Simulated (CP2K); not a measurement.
# CH7BSi2 (SMILES CB1[SiH2][SiH2]1): PBE0/TZV2P-MOLOPT-PBE0-GTH (core potential), part 2 of 2

CP2K 2026.2. Earlier steps stand in the parts before.

### 3 The distorted shape

File qs.inp:

```
&GLOBAL
  PROJECT_NAME qs
  RUN_TYPE ENERGY
  PRINT_LEVEL MEDIUM
&END GLOBAL

&FORCE_EVAL
  METHOD QS
  &DFT
    BASIS_SET_FILE_NAME BASIS_MOLOPT_UZH
    BASIS_SET_FILE_NAME BASIS_ADMM_UZH
    POTENTIAL_FILE_NAME POTENTIAL_UZH
    # Quickstep
    &QS
      METHOD GPW
      EPS_DEFAULT 1.0E-10
    &END QS
    # plane-wave cutoff in Ry
    &MGRID
      CUTOFF 400
      REL_CUTOFF 50
      NGRIDS 4
    &END MGRID
    # cluster boundary conditions
    &POISSON
      PERIODIC NONE
      POISSON_SOLVER MULTIPOLE
    &END POISSON
    &SCF
      SCF_GUESS ATOMIC
      EPS_SCF 1.0E-06
      MAX_SCF 80
      ADDED_MOS 10
      &DIAGONALIZATION
        ALGORITHM STANDARD
      &END DIAGONALIZATION
      &MIXING
        METHOD DIRECT_P_MIXING
        ALPHA 0.4
      &END MIXING
    &END SCF
    &XC
      &XC_FUNCTIONAL
        &PBE
          SCALE_X 0.75
          SCALE_C 1.0
        &END PBE
      &END XC_FUNCTIONAL
      # exact exchange
      &HF
        FRACTION 0.25
        &SCREENING
          EPS_SCHWARZ 1.0E-09
        &END SCREENING
        &MEMORY
          MAX_MEMORY 1050
        &END MEMORY
      &END HF
    &END XC
    &AUXILIARY_DENSITY_MATRIX_METHOD
      ADMM_TYPE ADMMS
      EXCH_CORRECTION_FUNC PBEX
    &END AUXILIARY_DENSITY_MATRIX_METHOD
    # extra output
    &PRINT
      &MOMENTS
        PERIODIC F
        REFERENCE COM
        MAX_MOMENT 1
      &END MOMENTS
      &MO ON
        ENERGIES T
        OCCUPATION_NUMBERS T
        NDIGITS 6
        &EACH
          QS_SCF 0
        &END EACH
        ADD_LAST NUMERIC
      &END MO
      &HIRSHFELD OFF
      &END HIRSHFELD
    &END PRINT
  &END DFT
  &SUBSYS
    # vacuum box
    &CELL
      ABC 9.8 11.8 12.7
      PERIODIC NONE
    &END CELL
    &COORD
      C     -0.950368     1.654942    -0.864084
      B     -1.137068     0.104442    -0.980184
      Si    -0.667668    -1.287158     0.235816
      Si    -0.476168    -1.121458    -2.282384
      H     -0.520868     1.983242     0.085216
      H     -1.957768     2.090542    -0.912484
      H     -0.385468     2.099442    -1.686584
      H     -1.165668    -2.679858     0.143416
      H      0.876900    -0.975400     2.403900
      H      0.552532    -0.801358    -3.310184
      H     -0.967668    -2.509758    -2.447784
    &END COORD
    &TOPOLOGY
      &CENTER_COORDINATES
      &END CENTER_COORDINATES
    &END TOPOLOGY
    &KIND C
      BASIS_SET ORB TZV2P-MOLOPT-PBE0-GTH-q4
      BASIS_SET AUX_FIT admm-tzp-q4
      POTENTIAL GTH-PBE0-q4
    &END KIND
    &KIND B
      BASIS_SET ORB TZV2P-MOLOPT-PBE0-GTH-q3
      BASIS_SET AUX_FIT admm-tzp-q3
      POTENTIAL GTH-PBE0-q3
    &END KIND
    &KIND Si
      BASIS_SET ORB TZV2P-MOLOPT-PBE0-GTH-q4
      BASIS_SET AUX_FIT admm-tzp-q4
      POTENTIAL GTH-PBE0-q4
    &END KIND
    &KIND H
      BASIS_SET ORB TZV2P-MOLOPT-PBE0-GTH-q1
      BASIS_SET AUX_FIT admm-tzp-q1
      POTENTIAL GTH-PBE0-q1
    &END KIND
  &END SUBSYS
&END FORCE_EVAL
```

Started as:

```console
OMP_NUM_THREADS=1 cp2k.psmp qs.inp > qs.out
```

The program printed:

```text
CP2K| version string:                                       CP2K version 2026.2
 CP2K| Input file name                                                    qs.inp

 GLOBAL| Basis set file name                                    BASIS_MOLOPT_UZH
 GLOBAL| Potential file name                                       POTENTIAL_UZH
 GLOBAL| Coordinate file name                                      __STD_INPUT__
 GLOBAL| Method name                                                        CP2K
 GLOBAL| Project name                                                         qs
 GLOBAL| Run type                                                         ENERGY
 GLOBAL| FFT library                                                       FFTW3
 GLOBAL| Diagonalization library                                       ScaLAPACK
 GLOBAL| Global print level                                               MEDIUM
 GLOBAL| Total number of message passing processes                             1
 GLOBAL| Number of threads for this process                                    1
 GLOBAL| CPU model name                                                  UNKNOWN

 CELL| Volume [angstrom^3]:                                          1468.628000
 CELL| Vector a [angstrom]:       9.800     0.000     0.000   |a| =     9.800000
 CELL| Vector b [angstrom]:       0.000    11.800     0.000   |b| =    11.800000
 CELL| Vector c [angstrom]:       0.000     0.000    12.700   |c| =    12.700000
 CELL| Angle (b,c), alpha [degree]:                                    90.000000
 CELL| Angle (a,c), beta  [degree]:                                    90.000000
 CELL| Angle (a,b), gamma [degree]:                                    90.000000
 CELL| Numerically orthorhombic:                                             YES
 CELL| Periodicity                                                          NONE

 GENERATE|  Preliminary Number of Bonds generated:                             0
 GENERATE|  Achieved consistency in connectivity generation.

 PW_GRID| Information for grid number                                          1
 PW_GRID| Cutoff [a.u.]                                                     19.7
 PW_GRID| spherical cutoff:                                                   NO
 PW_GRID|   Bounds   1              0      49                Points:          50
 PW_GRID|   Bounds   2              0      49                Points:          50
 PW_GRID|   Bounds   3              0      49                Points:          50
 PW_GRID| Volume element (a.u.^3)  0.7929E-01     Volume (a.u.^3)      9910.7931
 PW_GRID| Grid span                                                    HALFSPACE

 DFT| Spin restricted Kohn-Sham (RKS) calculation                            RKS
 DFT| Multiplicity                                                             1
 DFT| Number of spin states                                                    1
 DFT| Charge                                                                   0
 DFT| Self-interaction correction (SIC)                                       NO
 DFT| Cutoffs: density                                              1.000000E-10
 DFT|          gradient                                             1.000000E-10
 DFT|          tau                                                  1.000000E-10
 DFT|          cutoff_smoothing_range                               0.000000E+00
 DFT| XC density smoothing                                                  NONE
 DFT| XC derivatives                                                          PW

 FUNCTIONAL| PBE:

 QS| Method:                                                                 GPW
 QS| Density plane wave grid type                        NON-SPHERICAL FULLSPACE
 QS| Number of grid levels:                                                    4
 QS| Density cutoff [a.u.]:                                                200.0
 QS| Multi grid cutoff [a.u.]: 1) grid level                               200.0
 QS|                           2) grid level                                66.7
 QS|                           3) grid level                                22.2
 QS|                           4) grid level                                 7.4
 QS| Grid level progression factor:                                          3.0
 QS| Relative density cutoff [a.u.]:                                        25.0
 QS| Interaction thresholds: eps_pgf_orb:                                1.0E-05
 QS|                         eps_filter_matrix:                          0.0E+00
 QS|                         eps_core_charge:                            1.0E-12
 QS|                         eps_rho_gspace:                             1.0E-10
 QS|                         eps_rho_rspace:                             1.0E-10
 QS|                         eps_gvg_rspace:                             1.0E-05
 QS|                         eps_ppl:                                    1.0E-02
 QS|                         eps_ppnl:                                   1.0E-07

 ADMM| Specific ADMM type specified                                        ADMMS
 ADMM| Density matrix purification method                                   NONE
 ADMM| Orbital projection with charge constrain
 ADMM| Use Merlot (2014) scaling model
 ADMM| eps_filter                                                0.000000000
 ADMM| Exchange functional in correction term                               PBEX

 ATOMIC KIND INFORMATION

  1. Atomic kind: C                                     Number of atoms:       1

     Orbital Basis Set                                  TZV2P-MOLOPT-PBE0-GTH-q4

[... 205 lines left out ...]
  Step     Update method      Time    Convergence         Total energy    Change
[... 1 line left out ...]
  Decoupling Energy:                                              -0.0002312810
[... 2 lines left out ...]
  Decoupling Energy:                                               0.0002995729
[... 1 line left out ...]
  Decoupling Energy:                                               0.0001395214
[... 1 line left out ...]
  Decoupling Energy:                                               0.0002385255
[... 1 line left out ...]
  Decoupling Energy:                                               0.0001660707
[... 1 line left out ...]
  Decoupling Energy:                                               0.0001270903
[... 1 line left out ...]
  Decoupling Energy:                                               0.0001506774
[... 1 line left out ...]
  Decoupling Energy:                                               0.0001738522
[... 1 line left out ...]
  Decoupling Energy:                                               0.0001741268
[... 1 line left out ...]
  Decoupling Energy:                                               0.0001726954
[... 1 line left out ...]
  Decoupling Energy:                                               0.0001704864
[... 1 line left out ...]
  Decoupling Energy:                                               0.0001771639
[... 1 line left out ...]
  Decoupling Energy:                                               0.0001739459
[... 1 line left out ...]
  Decoupling Energy:                                               0.0001734898
[... 1 line left out ...]
  Decoupling Energy:                                               0.0001734160
[... 1 line left out ...]
  Decoupling Energy:                                               0.0001734443
[... 1 line left out ...]
  Decoupling Energy:                                               0.0001734362
[... 1 line left out ...]
  Decoupling Energy:                                               0.0001734423
[... 1 line left out ...]
  Decoupling Energy:                                               0.0001734387
[... 2 lines left out ...]
  *** SCF run converged in    19 steps ***

  Electronic density on regular grids:        -22.0000000000        0.0000000000
  Core density on regular grids:               21.9999999970       -0.0000000030
  Total charge density on r-space grids:       -0.0000000030
  Total charge density g-space grids:          -0.0000000030

  Overlap energy of the core charge distribution:               0.00000107252608
  Self energy of the core charge distribution:                -49.68829915181607
  Core Hamiltonian energy:                                     13.62144524661815
  Hartree energy:                                              23.20361230361287
  Exchange-correlation energy:                                 -5.76877044013005
  Hartree-Fock Exchange energy:                                -1.69374973527677

  Total energy:                                               -20.32576070446579

 MO| EIGENVALUES AND OCCUPATION NUMBERS
 MO|
 MO|  Index      Eigenvalue [a.u.]        Eigenvalue [eV]             Occupation
 MO|      1              -0.732265             -19.925935               2.000000
 MO|      2              -0.617787             -16.810836               2.000000
 MO|      3              -0.510658             -13.895718               2.000000
[... 17 lines of this table left out ...]
 MO|     21               0.107638               2.928975               0.000000
 MO| Sum:                                                              22.000000
 MO| E(Fermi):           -0.245005 a.u.         -6.666938 eV
 MO| Band gap:            0.133194 a.u.          3.624404 eV

 !-----------------------------------------------------------------------------!
                     Mulliken Population Analysis

 #  Atom  Element  Kind  Atomic population                           Net charge
       1     C        1          4.204453                             -0.204453
       2     B        2          3.271491                             -0.271491
       3     Si       3          3.840330                              0.159670
[... 7 lines of this table left out ...]
      11     H        4          1.039731                             -0.039731
 # Total charge                             22.000000                  0.000000

 !-----------------------------------------------------------------------------!

 ELECTRIC/MAGNETIC MOMENTS
  Reference Point [Bohr]              8.97579696     10.65594615     11.00641549
  Charges
    Electronic=    -22.00000000    Core=    22.00000000    Total=     0.00000000
  Dipoles are based on the traditional operator.
  Dipole moment [Debye]
    X= -0.8347743E+00 Y=  0.2458616E+00 Z= -0.2117077E+01  Total=      2.2889538

 ENERGY| Total FORCE_EVAL ( QS ) energy [hartree]            -20.325760704465786

 MEMORY| Estimated peak process memory [MiB]                                1310

 -------------------------------------------------------------------------------
 ----                             MULTIGRID INFO                            ----
 -------------------------------------------------------------------------------
 count for grid        1:          35091          cutoff [a.u.]          200.00
 count for grid        2:          35639          cutoff [a.u.]           66.67
 count for grid        3:          26362          cutoff [a.u.]           22.22
 count for grid        4:           8003          cutoff [a.u.]            7.41
 total gridlevel count  :         105095

 -------------------------------------------------------------------------------
 -                                                                             -
 -                                T I M I N G                                  -
 -                                                                             -
 -------------------------------------------------------------------------------
 SUBROUTINE                       CALLS  ASD         SELF TIME        TOTAL TIME
                                MAXIMUM       AVERAGE  MAXIMUM  AVERAGE  MAXIMUM
 CP2K                                 1  1.0    0.205    0.205  136.335  136.335
 qs_energies                          1  2.0    0.000    0.000  134.779  134.779
 scf_env_do_scf                       1  3.0    0.000    0.000  133.746  133.746
 scf_env_do_scf_inner_loop           19  4.0    0.002    0.002  133.746  133.746
 qs_ks_update_qs_env                 19  5.0    0.000    0.000  123.249  123.249
 rebuild_ks_matrix                   19  6.0    0.000    0.000  123.246  123.246
 qs_ks_build_kohn_sham_matrix        19  7.0    0.003    0.003  123.246  123.246
 qs_vxc_create                       38  8.0    0.001    0.001   82.929   82.929
 xc_vxc_pw_create                    38  9.0    0.705    0.705   82.928   82.928
 fft_wrap_pw1pw2                    633 10.8    0.015    0.015   76.567   76.567
 fft_wrap_pw1pw2_200                402 12.2    5.293    5.293   73.977   73.977
 xc_rho_set_and_dset_create          38 10.0    0.862    0.862   48.068   48.068
 xc_pw_derive                       228 11.0    0.003    0.003   46.400   46.400
 fft3d_s                            634 12.8   41.520   41.520   41.534   41.534
 xc_pw_divergence                    38 10.0    0.002    0.002   33.780   33.780
 -------------------------------------------------------------------------------

 -------------------------------------------------------------------------------
```

Wall time 2.3 min (1 thread of Arm Neoverse N1, shared host); peak memory 1.3 GiB.

### 4 What came out

What follows sums up all 2 parts.

At PBE0/TZV2P-MOLOPT-PBE0-GTH (core potential):

| quantity | value |
| --- | --- |
| first shape: total energy | -20.44161 Eh |
| first shape: dipole moment | 0.25 D |
| first shape: HOMO energy | -6.46 eV |
| first shape: LUMO energy | -1.51 eV |
| first shape: HOMO–LUMO gap | 4.94 eV |
| distorted shape: total energy | -20.32576 Eh |
| distorted shape: dipole moment | 2.29 D |
| distorted shape: HOMO energy | -6.67 eV |
| distorted shape: LUMO energy | -3.04 eV |
| distorted shape: HOMO–LUMO gap | 3.62 eV |
| energy change with the Si3–H9 bond stretched from 1.489 to 2.680 Å | 3.152 eV |

In words: One bond (distorted shape) is far stretched, which a spin-restricted single reference describes badly; a broken-symmetry solution may lie lower. With the Si3–H9 bond stretched from 1.489 to 2.680 Å the energy rises by 3.15 eV (304 kJ/mol). A restricted reference can't describe the breaking bond well at this length.
